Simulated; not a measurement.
# ScNiC2: one candidate structure

Aim: relax ScNiC2 from this start, LiRhO2 type (R-3m, No. 166), and see where it ends.


Computed with an electronic-structure code (DFT PBE, scalar-relativistic, plane waves, PAW, unless a step's input says otherwise).

### Step 1. The structure to begin with

It takes space group R-3m (No. 166, trigonal). Conventional cell: a = 3.118 Å, b = 3.118 Å, c = 14.765 Å, α = 90.00°, β = 90.00°, γ = 120.00°. Around Sc (site symmetry -3m) lie 6 C at 2.18 Å. Ni (site symmetry -3m) has 6 C at 2.18 Å as nearest neighbours. C (site symmetry 3m) is surrounded by 3 Sc at 2.18 Å and 3 Ni at 2.18 Å.

Structure file:

```
Sc Ni C
1.0
     1.55915    0.90018    4.92183
    -1.55915    0.90018    4.92183
     0.00000   -1.80035    4.92183
Sc Ni C
1 1 2
Direct
  0.50000 0.50000 0.50000
  0.00000 0.00000 0.00000
  0.25000 0.25000 0.25000
  0.75000 0.75000 0.75000
```

### Step 2. Quick check of gap, pressure and forces

Contents of input.yaml:

```yaml
crystal:
  lattice:
    - [1.5591513808, 0.9001764693, 4.9218255737]
    - [-1.5591513808, 0.9001764693, 4.9218255737]
    - [0.0, -1.8003529388, 4.9218255737]
  atoms:
    - { symbol: Sc, position: [0.5, 0.5, 0.5] }
    - { symbol: Ni, position: [0.0, 0.0, 0.0], spin: 2.0 }
    - { symbol: C, position: [0.25, 0.25, 0.25] }
    - { symbol: C, position: [0.75, 0.75, 0.75] }
basis:
  ecutwfc: 420
kpoints:
  mp_grid: { grid: [6, 6, 6] }
hamiltonian:
  xc: pbe
scf:
  occupations: { method: gaussian, width: 0.1 }
  lower_state_search: "off"
output:
  forces: true
  stress: true
  eigenvalues: true
  populations: true
magnetization:
  spin_polarized: true
```

Run with:

```sh
$ dft run input.yaml --threads 1 --pin off --max-ram 2560MiB --backend cpu --events-out ev --progress --plain --runs-dir out
```

The log of the run (excerpt; [...] marks lines left out):

```text
[...]
SCF converged after 18 iterations
Magnetization: -0.0000 μB (18.5000 up, 18.5000 down)
Absolute magnetization: 0.0000 μB (∫|ρ↑−ρ↓|, with the PAW one-centre terms)
Spin contamination: 0.0000 ħ² per cell (⟨S²⟩ above its minimum at these occupations)
Per-site moments (μB) at R_I (Å): [(-8.249251271191798e-8, 0.8995237259131394), (-1.6363435650984892e-6, 0.8995237259131394), (-6.522461429259067e-7, 0.8995237259131394), (-6.522461428788924e-7, 0.8995237259131394)]
Free energy (F): -8475.658025 eV
[...]
E sigma→0 (E₀):  -8475.651016 eV
Entropy (-TS):   -0.014019 eV (-3.505 meV/atom)
Fermi energy:    13.151847 eV
[...]
--- Forces (eV/Å), atoms counted from 1 ---
  atom   1  Sc    -0.00000000     0.00000000    -0.00000000
  atom   2  Ni    -0.00000000     0.00000000    -0.00000000
  atom   3  C      0.00000000    -0.00000000     3.24637005
  atom   4  C      0.00000000     0.00000000    -3.24637005
[...]
--- Stress (GPa, compression-positive) ---
        3.715799       0.000000      -0.000000
        0.000000       3.715799       0.000000
        0.000000       0.000000     -12.473255
  P = ⅓ Tr σ = -1.6806 GPa (-16.806 kbar)
--- Band table (eV; the first three rows and the last of 64) ---
[... band rows left out ...]
[...]
--- Löwdin populations: 4 sites ---
  site symbol       q [e]    m [muB]
     0     Sc     10.3856    -0.0000
     1     Ni     17.0661    -0.0000
     2      C      4.7093    -0.0000
     3      C      4.7093    -0.0000
  spilling = 0.003504 (of n_electrons = 37.000000)
```

Run time: 7.8 s. Hardware: 1 thread of Arm Neoverse V1, shared host; peak memory 0.35 GiB.

By site:

```tsv
atom	Löwdin electrons
Sc1	10.39
Ni2	17.07
C3	4.71
C4	4.71
```

From the probe: pressure -1.7 GPa, largest force 3.25 eV/Å, gap on this mesh none (metal). Stress or forces are large, so a loose relaxation on a coarse mesh comes first.

(Part 1 of 3 ends here.)
